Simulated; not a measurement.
A first try at a short molecular-dynamics run of CH2AlFSe, SMILES F[C]([AlH2])=[Se], using the Python package of the program (0.2.0).

The script, `ch2alfse_md.py`:
```python
# -*- coding: utf-8 -*-
"""A short Born-Oppenheimer trajectory of CH2AlFSe."""

import logging
import sys

import dft as az
import numpy as np

logging.basicConfig(stream=sys.stdout, format="%(name)s: %(message)s")
logger = logging.getLogger("calc")
logger.setLevel(logging.INFO)

geometry_ang = [
    ("F", (-0.3695, -1.885, 0.971)),
    ("C", (-0.4179, -0.9062, -0.0241)),
    ("Al", (0.4438, 0.827, 0.2572)),
    ("Se", (-1.2924, -1.162, -2.0129)),
    ("H", (0.4837, 1.921, -0.9018)),
    ("H", (1.1944, 1.1412, 1.6644)),
]
mol = az.Crystal.molecule()
for symbol, xyz in geometry_ang:
    mol = mol.atom(symbol, xyz)

calculation = (
    mol.calculation()
    .basis(gaussian="def2-SVP")
    .functional("BLYP")
    .stress()
    .md("nvt_nose_hoover", timestep=0.25, steps=30, temperature=800, initial_velocities="maxwell_boltzmann", seed=89, thermostat_time=50)
)
frames = []
result = calculation.session().plan().execute(on_event=lambda e: frames.append(e["data"]) if e["event"] == "md_step" else None)
logger.info("t (fs)   E_pot (eV)      E_kin (eV)   T (K)   d(0-1) (A)")
for f in frames[::3]:
    xyz = np.array(f["positions_ang"])
    logger.info(f"{f['time_fs']:6.2f} {f['lagrangian_ev']:14.5f} {f['e_kin_ev']:10.5f} {f['temperature_k']:8.1f} {np.linalg.norm(xyz[0] - xyz[1]):9.4f}")
kept = np.array([f["conserved_ev"] for f in frames])
logger.info(f"conserved energy moves by at most {1000 * np.ptp(kept):.3f} meV")
```

Output of `python ch2alfse_md.py`:
```text
Traceback (most recent call last):
  File "ch2alfse_md.py", line 34, in <module>
    result = calculation.session().plan().execute(on_event=lambda e: frames.append(e["data"]) if e["event"] == "md_step" else None)
             ~~~~~~~~~~~~~~~~~~~^^
  ...
dft.RefusalError: invalid value for `basis.gaussian`: such a run doesn't read output.stress; remove what it names
```
(Library frames cut from the traceback.)

Why does it end like this?

The fault: a molecule has no stress. Mended:

```diff
--- before
+++ after
@@ -29,3 +29,2 @@
     .functional("BLYP")
-    .stress()
     .md("nvt_nose_hoover", timestep=0.25, steps=30, temperature=800, initial_velocities="maxwell_boltzmann", seed=89, thermostat_time=50)
```

The mended script runs so:

```console
$ python ch2alfse_md.py
calc: t (fs)   E_pot (eV)      E_kin (eV)   T (K)   d(0-1) (A)
calc:   0.00   -75717.77514    0.41363    800.0    1.3966
calc:   0.75   -75717.73520    0.37371    722.8    1.4038
calc:   1.50   -75717.70065    0.33918    656.0    1.4102
calc:   2.25   -75717.67258    0.31116    601.8    1.4159
calc:   3.00   -75717.65179    0.29044    561.7    1.4207
calc:   3.75   -75717.63876    0.27752    536.7    1.4246
calc:   4.50   -75717.63366    0.27256    527.2    1.4276
calc:   5.25   -75717.63638    0.27546    532.8    1.4297
calc:   6.00   -75717.64654    0.28586    552.9    1.4310
calc:   6.75   -75717.66356    0.30315    586.3    1.4315
calc:   7.50   -75717.68659    0.32652    631.5    1.4312
calc: conserved energy moves by at most 0.027 meV
```

Caveats:
- Total energies depend on the basis set; only differences at equal settings carry meaning.
- The trajectory is only some femtoseconds long, so its temperature is not equilibrated; where the script doesn't relax first, it starts from a rough generated geometry.
- The temperature counts the internal degrees of freedom alone.
- Run time: 80 s on 1 thread of Arm Neoverse V1, on a shared host, peak memory 0.2 GiB.
